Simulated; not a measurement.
# Si2TeS3: what a guessed cell relaxes into

The task: take a trial cell of Si2TeS3 to zero force and stress.

Computed with an electronic-structure code (DFT PBE, scalar-relativistic, plane waves, PAW, unless a step's input says otherwise).

### Step 1. The starting structure

The structure is hexagonal, space group P6/mmm (No. 191). The conventional cell has a = 6.433 Å, b = 6.433 Å, c = 3.433 Å, α = 90.00°, β = 90.00°, γ = 120.00°. Si (site symmetry -6m2) is surrounded by 6 S at 2.53 Å. Around Te (site symmetry 6/mmm) lie 2 Te at 3.43 Å and 12 S at 3.65 Å and 6 Si at 3.71 Å. Around S (site symmetry mmm) lie 4 Si at 2.53 Å.

As a file:

```cif
data_structure
_symmetry_space_group_name_H-M 'P 1'
_symmetry_Int_Tables_number 1
_cell_length_a 6.4331
_cell_length_b 6.4331
_cell_length_c 3.4331
_cell_angle_alpha 90.000
_cell_angle_beta 90.000
_cell_angle_gamma 120.000
_cell_volume 123.04
loop_
_atom_site_label
_atom_site_type_symbol
_atom_site_fract_x
_atom_site_fract_y
_atom_site_fract_z
_atom_site_occupancy
Si1 Si 0.33333 0.66667 0.00000 1
Si2 Si 0.66667 0.33333 0.00000 1
Te1 Te 0.00000 0.00000 0.00000 1
S1 S 0.50000 0.00000 0.50000 1
S2 S 0.00000 0.50000 0.50000 1
S3 S 0.50000 0.50000 0.50000 1
```

The cell is invented: species swapped into a database cell of YbCo3B2 (P6/mmm, No. 191), with Te on the Yb sites, S on the Co sites and Si on the B sites. Its size is a rough estimate.

### Step 2. A first look at the guess

Input file input.yaml:

```yaml
crystal:
  lattice:
    - [6.43307069, 0.0, 0.0]
    - [-3.21653534, 5.57120264, 0.0]
    - [0.0, 0.0, 3.43312068]
  atoms:
    - { symbol: Si, position: [0.33333333, 0.66666667, 0.0] }
    - { symbol: Si, position: [0.66666667, 0.33333333, 0.0] }
    - { symbol: Te, position: [0.0, 0.0, 0.0] }
    - { symbol: S, position: [0.5, 0.0, 0.5] }
    - { symbol: S, position: [0.0, 0.5, 0.5] }
    - { symbol: S, position: [0.5, 0.5, 0.5] }
basis:
  ecutwfc: 420
kpoints:
  mp_grid: { grid: [3, 3, 6] }
hamiltonian:
  xc: pbe
scf:
  occupations: { method: gaussian, width: 0.1 }
  lower_state_search: "off"
output:
  forces: true
  stress: true
  eigenvalues: true
```

Started as:

```sh
$ dft run input.yaml --threads 1 --pin off --max-ram 2048MiB --backend cpu --events-out ev --progress --plain --runs-dir out
```

What it wrote (excerpt; [...] marks lines left out):

```text
[...]
SCF converged after 7 iterations
Free energy (F): -10956.001116 eV
[...]
E sigma→0 (E₀):  -10955.986664 eV
Entropy (-TS):   -0.028903 eV (-4.817 meV/atom)
Fermi energy:    7.534224 eV
[...]
--- Forces (eV/Å), atoms counted from 1 ---
  atom   1  Si     0.00000000     0.00000000    -0.00000000
  atom   2  Si    -0.00000000    -0.00000000     0.00000000
  atom   3  Te     0.00000000     0.00000000     0.00000000
  atom   4  S      0.00000000     0.00000000     0.00000000
  atom   5  S      0.00000000     0.00000000     0.00000000
  atom   6  S      0.00000000     0.00000000     0.00000000
[...]
--- Stress (GPa, compression-positive) ---
       -1.140212      -0.000000      -0.000000
        0.000000      -1.140212       0.000000
       -0.000000       0.000000     -15.466216
  P = ⅓ Tr σ = -5.9155 GPa (-59.155 kbar)
--- Band table (eV; the first three rows and the last of 12) ---
  k-point 0: bands = ["-29.2217", "-29.1629", "-29.1629", "-29.0365", "-29.0365", "-7.3293", "-5.1173", "-5.1173", "-3.0222", "-2.1290", "2.2075", "2.2075", "4.1333", "4.4198", "5.6398", "5.6398", "6.1720", "6.1720", "7.0763", "8.4923", "8.4923", "8.9810", "9.3191", "9.3191", "9.6474", [...]
[...]
```

Wall time 2.9 s (1 thread of Arm Neoverse V1, shared host); peak memory 0.36 GiB.

From the probe: pressure -5.9 GPa, largest force 0.00 eV/Å, gap on this mesh none (metal). A guess like this is first relaxed loosely on the coarse mesh.

### Step 3. Coarse relaxation

input.yaml, as its differences from that of step 2:

```diff
@@ -25 +25,6 @@
   eigenvalues: true
+relax:
+  adjacent_minimum: "off"
+  f_tol: 0.04
+  max_steps: 70
+  cell: { stress_tol: 0.4 }
```

Started as:

```sh
$ dft run input.yaml --threads 1 --pin off --max-ram 2048MiB --backend cpu --events-out ev --progress --plain --runs-dir out
```

What it wrote:

```text
Warning: RAYON_NUM_THREADS=1 ignored (pool sized by the plan → 1); use --threads N
Engine: dft, aarch64-unknown-linux-gnu
Pseudopotentials: kind: paw
Pseudopotential: Si, paw, valence charge 4, recommended cutoff 420 eV (normal), Si.paw
Pseudopotential: Te, paw, valence charge 16, recommended cutoff 420 eV (normal), Te.paw
Pseudopotential: S, paw, valence charge 6, recommended cutoff 420 eV (normal), S.paw
Functional definition: PBE
  parameter kappa = 0.804
  parameter beta = 0.06672455060314922
  exchange = pbe_x(kappa = kappa, mu = beta*pi^2/3)
  correlation = pbe_c(beta = beta)
Crystal: 6 atoms, lattice volume = 123.043 Å³
Basis set: ecut = 420 eV, 2423 PW (Γ), exchange–correlation on 90×90×48 points (8 copies of the dense FFT grid, shifted against one another)
Bands: 27, of which v1, the nominal top of the filled ones, is band 21 counted from 1 (20 counted from 0)
Symmetry: 24 space group operations
Space group: P6/mmm (ITA 191), of the structure as read, at distance tolerance 5.0e-5 Å
k-points: 12 of 54
Non-local potential: Si, projectors of the file, l = 0: 2, l = 1: 2, l = 2: 2
Non-local potential: Te, projectors of the file, l = 0: 2, l = 1: 2, l = 2: 2, l = 3: 2
Non-local potential: S, projectors of the file, l = 0: 2, l = 1: 2, l = 2: 2
PAW form: soft (Blöchl's): semilocal exchange-correlation on the pseudo side does not see the compensation charge
PAW one-centre angular grid: Si, 110 points (default); XC on 64 Gauss nodes
PAW one-centre angular grid: Te, 590 points (default); XC on 64 Gauss nodes
PAW one-centre angular grid: S, 110 points (default); XC on 64 Gauss nodes
Initial density: superposition of atomic densities (neutral atoms: chi_scale 0, normalization atom), corrected by the library's trained network
Initial wavefunctions: pseudopotential atomic-orbital guess
Functional: x = pbe(κ = 0.804, μ = 0.2195149727645171), c = pbe(β = 0.06672455060314922)
SCF iter   1: F=—  HF=-10956.031177 eV  |F-HF|=—  |Δ(HF+E_count)|=         —  Δρ=6.42e-3  dr2=1.22e-1  ethr=1.77e-3  ⟨swp⟩=7.2  Hψ=1651  notcnv=0
preconditioner: auto → Kerker (q_TF=auto, 2.281 Å⁻¹)  [metal: Δε(μ)=0.060 eV  Ē_g=8.144 eV  σ=0.100 eV  W_gap=0.33  n_scr=32 (ndim 8)  ℏωp=18.9 eV  f_vac=0.000  D(μ)=5.12/eV (n_scr^D=44)]
SCF iter   2: F=—  HF=-10956.010328 eV  |F-HF|=—  |Δ(HF+E_count)|=   2.08e-2  Δρ=3.56e-3  dr2=3.01e-2  ethr=2.89e-4  ⟨swp⟩=1.1  Hψ=421  notcnv=0
SCF iter   3: F=—  HF=-10956.001714 eV  |F-HF|=—  |Δ(HF+E_count)|=   8.61e-3  Δρ=9.28e-4  dr2=3.06e-3  ethr=7.16e-5  ⟨swp⟩=2.0  Hψ=423  notcnv=0
SCF iter   4: F=—  HF=-10956.000928 eV  |F-HF|=—  |Δ(HF+E_count)|=   7.85e-4  Δρ=2.88e-4  dr2=1.24e-4  ethr=7.29e-6  ⟨swp⟩=2.0  Hψ=439  notcnv=0
SCF iter   5: F=—  HF=-10956.000960 eV  |F-HF|=—  |Δ(HF+E_count)|=   3.12e-5  Δρ=5.90e-5  dr2=1.12e-5  ethr=2.96e-7  ⟨swp⟩=2.0  Hψ=532  notcnv=0
SCF iter   6: F=—  HF=-10956.001116 eV  |F-HF|=—  |Δ(HF+E_count)|=   1.56e-4  Δρ=2.18e-5  dr2=9.48e-7  ethr=2.68e-8  ⟨swp⟩=2.0  Hψ=540  notcnv=0
SCF iter   7: F=-10956.001116 eV  HF=-10956.001116 eV  |F-HF|=2.01e-8  |Δ(HF+E_count)|=   9.88e-8  Δρ=6.22e-6  dr2=6.91e-8  ethr=2.38e-10  ⟨swp⟩=8.9  Hψ=1630  notcnv=0
SCF 1 converged in 7 iterations: F = -10956.001116 eV  dr2 = 6.91e-8
relax step   1: F+E_penalty+E_count = -10956.00111571 eV  Δ(F+E_penalty+E_count) = +0.000e0 eV  max|allowed force component| = 9.098e-17 eV/Å  Δτ_max = 0.0000 Å  P = -5.916 GPa  Ω = 123.043 Å³  (7 SCF iters, dr2 threshold 1.00e-7 eV, accepted)
Crystal: 6 atoms, lattice volume = 118.468 Å³
Basis set: ecut = 420 eV, 2339 PW (Γ), exchange–correlation on 90×90×48 points (8 copies of the dense FFT grid, shifted against one another)
Initial density: handed on by an earlier stage of this run
Initial wavefunctions: those handed on with the density
iter 1 solved again at ethr=2.74e-4 eV; its pass at ethr=3.10e-3 eV (dr2=1.15e-1 eV) is discarded
SCF iter   1: F=—  HF=-10956.450350 eV  |F-HF|=—  |Δ(HF+E_count)|=         —  Δρ=5.04e-3  dr2=1.13e-1  ethr=2.74e-4  ⟨swp⟩=1.0  Hψ=1845  notcnv=0
preconditioner: auto → Kerker (q_TF=auto, 2.295 Å⁻¹)  [metal: Δε(μ)=0.079 eV  Ē_g=8.444 eV  σ=0.100 eV  W_gap=0.42  n_scr=32 (ndim 8)  ℏωp=19.3 eV  f_vac=0.000  D(μ)=4.94/eV (n_scr^D=44)]
SCF iter   2: F=—  HF=-10956.437340 eV  |F-HF|=—  |Δ(HF+E_count)|=   1.30e-2  Δρ=1.65e-3  dr2=5.03e-3  ethr=2.70e-4  ⟨swp⟩=1.1  Hψ=325  notcnv=0
preconditioner: auto → Resta (q_TF=auto, 2.295 Å⁻¹)  ε∞=6.2  [insulator: Δε(μ)=0.284 eV  Ē_g=8.451 eV  σ=0.100 eV  W_gap=0.60  n_scr=32 (ndim 8)  ℏωp=19.3 eV  f_vac=0.000  D(μ)=6.30/eV (n_scr^D=68)  ε∞_Penn≈6.2]
SCF iter   3: F=—  HF=-10956.436767 eV  |F-HF|=—  |Δ(HF+E_count)|=   5.74e-4  Δρ=7.51e-4  dr2=4.89e-4  ethr=1.20e-5  ⟨swp⟩=1.1  Hψ=325  notcnv=0
SCF iter   4: F=—  HF=-10956.436894 eV  |F-HF|=—  |Δ(HF+E_count)|=   1.27e-4  Δρ=1.11e-4  dr2=1.16e-5  ethr=1.16e-6  ⟨swp⟩=2.1  Hψ=484  notcnv=0
SCF iter   5: F=—  HF=-10956.436898 eV  |F-HF|=—  |Δ(HF+E_count)|=   4.52e-6  Δρ=3.29e-5  dr2=1.01e-6  ethr=2.76e-8  ⟨swp⟩=2.0  Hψ=535  notcnv=0
SCF iter   6: F=-10956.436899 eV  HF=-10956.436899 eV  |F-HF|=3.89e-9  |Δ(HF+E_count)|=   5.70e-7  Δρ=4.09e-6  dr2=2.62e-8  ethr=1.43e-9  ⟨swp⟩=6.5  Hψ=1436  notcnv=0
SCF 2 converged in 6 iterations: F = -10956.436899 eV  dr2 = 2.62e-8
relax step   2: F+E_penalty+E_count = -10956.43689879 eV  Δ(F+E_penalty+E_count) = -4.358e-1 eV  max|allowed force component| = 9.483e-17 eV/Å  Δτ_max = 0.0000 Å  P = -3.946 GPa  Ω = 118.468 Å³  energy of the carried Pulay correction = +4.436e-4 eV  (6 SCF iters, dr2 threshold 6.00e-7 eV, accepted)
Crystal: 6 atoms, lattice volume = 110.179 Å³
Basis set: ecut = 420 eV, 2123 PW (Γ), exchange–correlation on 90×90×48 points (8 copies of the dense FFT grid, shifted against one another)
iter 1 solved again at ethr=7.90e-5 eV; its pass at ethr=3.10e-3 eV (dr2=3.32e-2 eV) is discarded
SCF iter   1: F=—  HF=-10956.531666 eV  |F-HF|=—  |Δ(HF+E_count)|=         —  Δρ=3.59e-3  dr2=3.23e-2  ethr=7.90e-5  ⟨swp⟩=1.2  Hψ=1827  notcnv=0
preconditioner: auto → Resta (q_TF=auto, 2.323 Å⁻¹)  ε∞=6.1  [insulator: Δε(μ)=0.132 eV  Ē_g=8.900 eV  σ=0.100 eV  W_gap=0.65  n_scr=32 (ndim 8)  ℏωp=20.0 eV  f_vac=0.000  D(μ)=3.08/eV (n_scr^D=14)  ε∞_Penn≈6.1]
SCF iter   2: F=—  HF=-10956.527019 eV  |F-HF|=—  |Δ(HF+E_count)|=   4.65e-3  Δρ=1.72e-3  dr2=3.14e-3  ethr=7.69e-5  ⟨swp⟩=1.7  Hψ=336  notcnv=0
preconditioner: auto → Kerker (q_TF=auto, 2.323 Å⁻¹)  [metal: Δε(μ)=0.051 eV  Ē_g=8.895 eV  σ=0.100 eV  W_gap=0.28  n_scr=32 (ndim 8)  ℏωp=20.0 eV  f_vac=0.000  D(μ)=5.00/eV (n_scr^D=44)]
SCF iter   3: F=—  HF=-10956.526627 eV  |F-HF|=—  |Δ(HF+E_count)|=   3.92e-4  Δρ=1.02e-3  dr2=1.03e-3  ethr=7.48e-6  ⟨swp⟩=1.0  Hψ=324  notcnv=0
SCF iter   4: F=—  HF=-10956.526546 eV  |F-HF|=—  |Δ(HF+E_count)|=   8.09e-5  Δρ=1.58e-4  dr2=6.98e-5  ethr=2.46e-6  ⟨swp⟩=2.2  Hψ=483  notcnv=0
SCF iter   5: F=—  HF=-10956.526541 eV  |F-HF|=—  |Δ(HF+E_count)|=   4.81e-6  Δρ=4.93e-5  dr2=5.58e-6  ethr=1.66e-7  ⟨swp⟩=1.5  Hψ=379  notcnv=0
SCF iter   6: F=-10956.526541 eV  HF=-10956.526541 eV  |F-HF|=3.64e-8  |Δ(HF+E_count)|=   4.57e-8  Δρ=1.06e-5  dr2=1.67e-7  ethr=1.43e-9  ⟨swp⟩=5.7  Hψ=1476  notcnv=0
SCF 3 converged in 6 iterations: F = -10956.526541 eV  dr2 = 1.67e-7
relax step   3: F+E_penalty+E_count = -10956.52654119 eV  Δ(F+E_penalty+E_count) = -8.964e-2 eV  max|allowed force component| = 1.850e-17 eV/Å  Δτ_max = 0.0000 Å  P = +1.613 GPa  Ω = 110.179 Å³  energy of the carried Pulay correction = +1.251e-3 eV  (6 SCF iters, dr2 threshold 6.00e-7 eV, accepted)
Crystal: 6 atoms, lattice volume = 112.386 Å³
Basis set: ecut = 420 eV, 2195 PW (Γ), exchange–correlation on 90×90×48 points (8 copies of the dense FFT grid, shifted against one another)
iter 1 solved again at ethr=1.50e-5 eV; its pass at ethr=3.10e-3 eV (dr2=6.30e-3 eV) is discarded
SCF iter   1: F=—  HF=-10956.549897 eV  |F-HF|=—  |Δ(HF+E_count)|=         —  Δρ=1.37e-3  dr2=6.16e-3  ethr=1.50e-5  ⟨swp⟩=1.3  Hψ=1805  notcnv=0
preconditioner: auto → Kerker (q_TF=auto, 2.316 Å⁻¹)  [metal: Δε(μ)=0.009 eV  Ē_g=8.759 eV  σ=0.100 eV  W_gap=0.05  n_scr=32 (ndim 8)  ℏωp=19.8 eV  f_vac=0.000  D(μ)=5.81/eV (n_scr^D=68)]
SCF iter   2: F=—  HF=-10956.549195 eV  |F-HF|=—  |Δ(HF+E_count)|=   7.03e-4  Δρ=6.13e-4  dr2=4.59e-4  ethr=1.47e-5  ⟨swp⟩=1.0  Hψ=324  notcnv=0
SCF iter   3: F=—  HF=-10956.549151 eV  |F-HF|=—  |Δ(HF+E_count)|=   4.38e-5  Δρ=2.86e-4  dr2=1.07e-4  ethr=1.09e-6  ⟨swp⟩=1.0  Hψ=324  notcnv=0
SCF iter   4: F=—  HF=-10956.549138 eV  |F-HF|=—  |Δ(HF+E_count)|=   1.29e-5  Δρ=4.77e-5  dr2=3.19e-6  ethr=2.54e-7  ⟨swp⟩=2.1  Hψ=479  notcnv=0
SCF iter   5: F=-10956.549139 eV  HF=-10956.549139 eV  |F-HF|=1.21e-8  |Δ(HF+E_count)|=   3.07e-7  Δρ=1.21e-5  dr2=2.06e-7  ethr=1.43e-9  ⟨swp⟩=6.9  Hψ=1455  notcnv=0
SCF 4 converged in 5 iterations: F = -10956.549139 eV  dr2 = 2.06e-7
relax step   4: F+E_penalty+E_count = -10956.54913853 eV  Δ(F+E_penalty+E_count) = -2.260e-2 eV  max|allowed force component| = 3.238e-17 eV/Å  Δτ_max = 0.0000 Å  P = -0.280 GPa  Ω = 112.386 Å³  energy of the carried Pulay correction = +1.028e-3 eV  (5 SCF iters, dr2 threshold 6.00e-7 eV, accepted)
Initial wavefunctions: pseudopotential atomic-orbital guess (no wavefunctions were taken with the density)
iter 1 solved again at ethr=2.43e-7 eV; its pass at ethr=3.10e-3 eV (dr2=1.02e-4 eV) is discarded
SCF iter   1: F=—  HF=-10956.548324 eV  |F-HF|=—  |Δ(HF+E_count)|=         —  Δρ=5.32e-5  dr2=5.33e-7  ethr=2.43e-7  ⟨swp⟩=3.1  Hψ=2428  notcnv=0
preconditioner: auto → Kerker (q_TF=auto, 2.316 Å⁻¹)  [metal: Δε(μ)=0.035 eV  Ē_g=8.761 eV  σ=0.100 eV  W_gap=0.19  n_scr=32 (ndim 8)  ℏωp=19.8 eV  f_vac=0.000  D(μ)=5.42/eV (n_scr^D=44)]
SCF iter   2: F=—  HF=-10956.548363 eV  |F-HF|=—  |Δ(HF+E_count)|=   3.97e-5  Δρ=2.85e-5  dr2=2.24e-7  ethr=1.27e-9  ⟨swp⟩=2.0  Hψ=575  notcnv=0
SCF iter   3: F=—  HF=-10956.548364 eV  |F-HF|=—  |Δ(HF+E_count)|=   4.76e-7  Δρ=5.27e-6  dr2=3.97e-8  ethr=5.34e-10  ⟨swp⟩=2.0  Hψ=551  notcnv=0
SCF iter   4: F=—  HF=-10956.548364 eV  |F-HF|=—  |Δ(HF+E_count)|=   6.77e-9  Δρ=1.73e-6  dr2=4.65e-9  ethr=9.45e-11  ⟨swp⟩=1.2  Hψ=326  notcnv=0
SCF iter   5: F=-10956.548364 eV  HF=-10956.548364 eV  |F-HF|=7.28e-11  |Δ(HF+E_count)|=  9.48e-10  Δρ=5.06e-7  dr2=2.35e-10  ethr=9.14e-12  ⟨swp⟩=5.3  Hψ=1292  notcnv=0
SCF 5 converged in 5 iterations: F = -10956.548364 eV  dr2 = 2.35e-10
relax step   5: F+E_penalty+E_count = -10956.54836384 eV  Δ(F+E_penalty+E_count) = +7.747e-4 eV  max|allowed force component| = 1.850e-17 eV/Å  Δτ_max = 0.0000 Å  P = -0.285 GPa  Ω = 112.386 Å³  stress off target by 2.89e-1 GPa  SCF on the basis re-selected at this cell (its energy is not comparable with the rows above)  (5 SCF iters)
basis re-selected at this cell: Δ(F+E_penalty+E_count) = +7.747e-4 eV, ΔP = -0.004 GPa vs the last step (what re-selecting the basis moved, of the pressure what is left beyond the Pulay correction that the steps carried, after the strain that the cell walked since its last selection, with what the two solves' SCF thresholds leave and, on support functions, any second-order correction that the steps lacked; it is no measure of the basis error at this ecutwfc). This SCF's stress stands 2.89e-1 GPa from its target on what of the cell is left free (relax.cell.stress_tol is 4.00e-1 GPa) and its largest allowed force component is 1.85e-17 eV/Å (relax.f_tol is 4.00e-2 eV/Å): within both
SCF converged after 5 iterations
Free energy (F): -10956.548364 eV
Harris-Foulkes:  -10956.548364 eV  (|F-HF|=7.28e-11)
Internal energy: -10956.521263 eV  (E = F + TS)
E sigma→0 (E₀):  -10956.534813 eV
Entropy (-TS):   -0.027101 eV (-4.517 meV/atom)
Fermi energy:    8.970664 eV
--- Per-component energies (eV) ---
  E_band       = -187.788488
  E_kinetic    = 582.867017
  E_local      = -1591.845401  (includes V_loc(G=0)·N_el)
  E_nonlocal   = -175.577600
  E_hartree    = 927.949748
  E_xc         = -526.600908
  E_vxc        = -461.039276  (∫ρ·V_xc dr)
  E_paw        = -7486.883559  (= ΣΔE_a)
  E_vpaw       = -398.092962  (= ΣTr[D̂ρ^β])
  E_aug_tail   = -0.000164  (compensation charges beyond the density's cutoff)
  E_ewald      = -2686.430395
  E_smearing   = -0.027101  (= −TS)
  E_closure    = 0.000000  (closes the sum)
  Σ components = -10956.548364   (vs F -10956.548364, Δ=0.00e0)
--- Forces (eV/Å), atoms counted from 1 ---
  atom   1  Si     0.00000000    -0.00000000    -0.00000000
  atom   2  Si     0.00000000     0.00000000     0.00000000
  atom   3  Te     0.00000000     0.00000000     0.00000000
  atom   4  S     -0.00000000     0.00000000     0.00000000
  atom   5  S     -0.00000000     0.00000000     0.00000000
  atom   6  S      0.00000000    -0.00000000     0.00000000
  max |Σ_I F_I| component: 2.78e-17 eV/Å
--- Stress (GPa, compression-positive) ---
       -0.282105       0.000000      -0.000000
        0.000000      -0.282105       0.000000
       -0.000000       0.000000      -0.289430
  P = ⅓ Tr σ = -0.2845 GPa (-2.845 kbar)
--- Band table (eV; the first three rows and the last of 12) ---
  k-point 0: bands = ["-27.8199", "-27.7240", "-27.7240", "-27.5781", "-27.5781", "-7.0068", "-4.6158", "-4.6158", "-2.1097", "-1.9911", "2.6694", "2.6694", "5.8352", "6.0829", "6.0829", "6.2990", "7.7792", "7.7792", "7.8725", "9.7305", "9.7305", "10.8428", "10.9197", "10.9197", "11.6235", "12.3264", "12.4145"]
  k-point 1: bands = ["-27.8028", "-27.7285", "-27.7285", "-27.5777", "-27.5777", "-6.6833", "-4.3559", "-4.3559", "-1.7835", "-1.6111", "3.0197", "3.0197", "3.1061", "5.8895", "5.8895", "6.3778", "6.3778", "7.6227", "7.8819", "8.0467", "9.6134", "9.6134", "9.8510", "11.9477", "11.9477", "13.2171", "13.2171"]
  k-point 2: bands = ["-27.7686", "-27.7375", "-27.7375", "-27.5769", "-27.5769", "-5.8194", "-3.7126", "-3.7126", "-1.0888", "-0.5033", "0.5457", "3.4808", "3.4808", "4.0084", "4.0084", "4.3743", "6.5439", "7.1347", "7.1347", "8.4393", "8.5078", "8.5078", "9.1676", "11.2843", "11.2843", "13.3388", "13.3388"]
  k-point 11: bands = ["-27.7514", "-27.7420", "-27.7420", "-27.5765", "-27.5765", "-4.4142", "-4.4142", "-3.3178", "-0.4842", "-0.1510", "-0.1510", "2.5590", "3.0927", "3.0927", "4.2339", "5.9898", "5.9898", "6.3278", "7.2548", "7.2548", "7.4669", "8.9518", "8.9518", "9.5783", "12.0534", "12.9630", "12.9630"]
--- Relaxed structure (4 steps of the walk, 4 accepted, 1 SCFs on fresh bases) ---
  F+E_penalty+E_count = -10956.54836384 eV   max|allowed force component| = 1.850e-17 eV/Å   (the final SCF, on the basis selected at the relaxed cell)
  cell:  # Å, volume = 112.3859 Å³
    - [6.404095229544818, -2.87374897409498e-9, -9.859948214370075e-18]
    - [-3.202047612283669, 5.546109158477423, 4.92997410335329e-18]
    - [-5.2619338035282305e-18, -3.190475012555246e-33, 3.1642122232373238]
  atoms:
    - { symbol: Si, position: [0.3333333333333334, 0.6666666666666667, -1.7998676798766655e-34] }
    - { symbol: Si, position: [0.6666666666666666, 0.33333333333333337, 0.0] }
    - { symbol: Te, position: [8.734675165714949e-35, 7.490031297039541e-35, -1.8546030753437107e-68] }
    - { symbol: S, position: [0.49999999999999994, 5.191166031683378e-26, 0.5] }
    - { symbol: S, position: [5.592197693077398e-17, 0.5000000000000001, 0.5] }
    - { symbol: S, position: [0.5000000000000001, 0.5000000000000001, 0.5] }
```

It took 15 s on 1 thread of Arm Neoverse V1, shared host; peak memory 0.38 GiB.

Step by step:

| step | E - E(step 1) (eV/cell) | largest force component (eV/Å) | pressure (GPa) | volume (Å³) |
| --- | --- | --- | --- | --- |
| 1 | 0.0000 | 0.0000 | -5.92 | 123.04 |
| 2 | -0.4358 | 0.0000 | -3.95 | 118.47 |
| 3 | -0.5254 | 0.0000 | 1.61 | 110.18 |
| 4 | -0.5480 | 0.0000 | -0.28 | 112.39 |
| 5 | -0.5472 | 0.0000 | -0.28 | 112.39 |

Step 1 is the start. Step 5 repeats the geometry before it on a plane-wave basis chosen anew for that cell, so its energy need not be comparable with the rows above.

|  | before | after | change |
| --- | --- | --- | --- |
| a (Å) | 6.433 | 6.404 | -0.5 % |
| b (Å) | 6.433 | 6.404 | -0.5 % |
| c (Å) | 3.433 | 3.164 | -7.8 % |
| volume (Å³/atom) | 20.51 | 18.73 | -8.7 % |
| shortest distance (Å) | 2.529 | 2.433 | -3.8 % |
| space group (0.01 Å) | P6/mmm | P6/mmm | same |

Forces and stress were held to the start's 24 operations: a distortion of lower symmetry was not tested.

(Part 1 of 2 ends here.)
